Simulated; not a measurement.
# wB97M-V/def2-TZVPPD run of GaH3 (SMILES [GaH3])

Aim: the electronic atomisation energy of GaH3 at wB97M-V/def2-TZVPPD, from 3 runs. 

The calculation is run with an electronic-structure code.

27 further runs of the same task are left out: 3 that didn't finish, 24 set aside as unsound or not needed. Runs told in other sessions of the task aren't counted.

### 1 The molecule

The species is GaH3 (4 atoms), meant as a singlet with charge 0. SMILES: `[GaH3]`. The shape is that of a PBE0-D4/def2-TZVP optimisation.

Bond lengths: Ga1–H2 1.568 Å, Ga1–H3 1.568 Å, Ga1–H4 1.568 Å. Angles: H2–Ga1–H3 120.0°, H2–Ga1–H4 120.0°, H3–Ga1–H4 120.0°.

### 2 The energy at wB97M-V/def2-TZVPPD

Contents of input.yaml:

```yaml
crystal:
  periodic: [false, false, false]
  atoms:
    - symbol: Ga
      position_ang: [0.013400, -0.014900, -0.004600]
    - symbol: H
      position_ang: [1.252400, 0.343800, 0.887700]
    - symbol: H
      position_ang: [-0.552100, -1.477800, -0.009700]
    - symbol: H
      position_ang: [-0.658400, 1.088700, -0.893700]
basis:
  gaussian: {orbitals: def2-TZVPPD.json}
hamiltonian: {xc: {name: wB97M-V}}
accuracy: high
output: {orbitals: {seedname: orbitals}}
```

The basis set def2-TZVPPD is read from a file made from the Basis Set Exchange's data (not shown).

Launch:

```
$ dft run input.yaml --threads 1 --pin off --max-ram 3480MiB --events-out events.jsonl --progress --plain --runs-dir runs
```

The program printed:

```text
Warning: RAYON_NUM_THREADS=1 ignored (pool sized by the plan → 1); use --threads N
Functional definition: wB97M-V
  name "wB97M-V"
  parameter omega = 0.3/bohr
  parameter cx = 0.15
  parameter cx01 = 1.007
  parameter cx10 = 0.259
  parameter css00 = 0.443
  parameter css04 = -1.437
  parameter css10 = -4.535
  parameter css20 = -3.390
  parameter css43 = 4.278
  parameter cos00 = 1.000
  parameter cos10 = 1.358
  parameter cos20 = 2.924
  parameter cos21 = -8.812
  parameter cos60 = -1.390
  parameter cos61 = 9.142
  parameter b = 6.0
  parameter c = 0.01
  gx(w, u) = 1 - cx + cx01*u + cx10*w
  gss(w, u) = css00 + css04*u^4 + css10*w + css20*w^2 + css43*w^4*u^3
  gos(w, u) = cos00 + cos10*w + (cos20 + cos21*u)*w^2 + (cos60 + cos61*u)*w^6
  exchange = spin_sum(e_x_unif_sr(omega)*gx(b97_w, b97_u_x)) + cx*exact_x_sr(omega) + exact_x_lr(omega)
  correlation = spin_sum(e_c_pw_mod_same_spin*gss(b97_w, b97_u_same))
      + integral(e_c_pw_mod_opposite_spin*gos(b97_w_opposite, b97_u_opposite)) + vv10(b, c)
1581 factors; integrals over basis functions are off by at most 4.3e-9 eV
338 factors; integrals over basis functions are off by at most 2.0e-9 eV
mean field evaluation 1: about -52422.3087 eV, gradient 2.0e1 eV
mean field evaluation 2: about -52422.4648 eV, gradient 2.1e1 eV
mean field evaluation 4: about -52422.7648 eV, gradient 1.4e0 eV
mean field evaluation 8: about -52422.7918 eV, gradient 5.3e-2 eV
mean field evaluation 16: about -52422.7918 eV, gradient 8.7e-7 eV
mean field -52422.79177694 eV, -1926.5020643580 hartree, gradient 4.0e-8 eV, S^2 0.000000; 0 other end points of the search recorded, 0 dependent functions left out
reference -52422.79178174 eV, -1926.5020645343 hartree; 17, 17 occupied and 88, 88 virtual orbitals, 1581 factors
Total energy: -52422.79178174 eV, -1926.5020645343 hartree
```

Wall time 53 s (1 thread of Arm Neoverse N1, shared host); peak memory 0.44 GiB.

### 3 The Ga atom at the same level

Contents of job.yaml:

```yaml
crystal:
  periodic: [false, false, false]
  atoms:
    - symbol: Ga
      position_ang: [0.000000, 0.000000, 0.000000]
basis:
  gaussian: {orbitals: def2-TZVPPD.json}
hamiltonian: {xc: {name: wB97M-V}}
magnetization: {spin_polarized: true, initial_magnetization: 1}
accuracy: high
```

The basis set def2-TZVPPD is read from a file made from the Basis Set Exchange's data (not shown).

Run the same way, it converges to -1924.70470 Eh (log not shown).

### 4 The H atom

Contents of job.yaml:

```yaml
crystal:
  periodic: [false, false, false]
  atoms:
    - {symbol: H, position_ang: [0.000000, 0.000000, 0.000000]}
basis:
  gaussian:
    orbitals: def2-TZVPPD.json
magnetization:
  spin_polarized: true
  initial_magnetization: 1
hamiltonian:
  xc: {name: wB97M-V}
accuracy: high
```

The basis set def2-TZVPPD is read from a file made from the Basis Set Exchange's data (not shown).

Run the same way, it converges to -0.49411 Eh (log not shown).

### 5 What came out

At wB97M-V/def2-TZVPPD:

| quantity | value |
| --- | --- |
| molecule: total energy | -1926.50206 Eh |
| molecule: HOMO energy | -10.82 eV |
| molecule: LUMO energy | -0.11 eV |
| molecule: HOMO–LUMO gap | 10.71 eV |
| Ga atom: total energy | -1924.70470 Eh |
| Ga atom: ⟨S²⟩ | 0.753 |
| H atom: total energy | -0.49411 Eh |
| H atom: ⟨S²⟩ | 0.750 |
| electronic atomisation energy | 8.573 eV |

Taking the molecule apart into free atoms costs 8.57 eV (198 kcal/mol), before zero-point energy and without spin-orbit coupling.
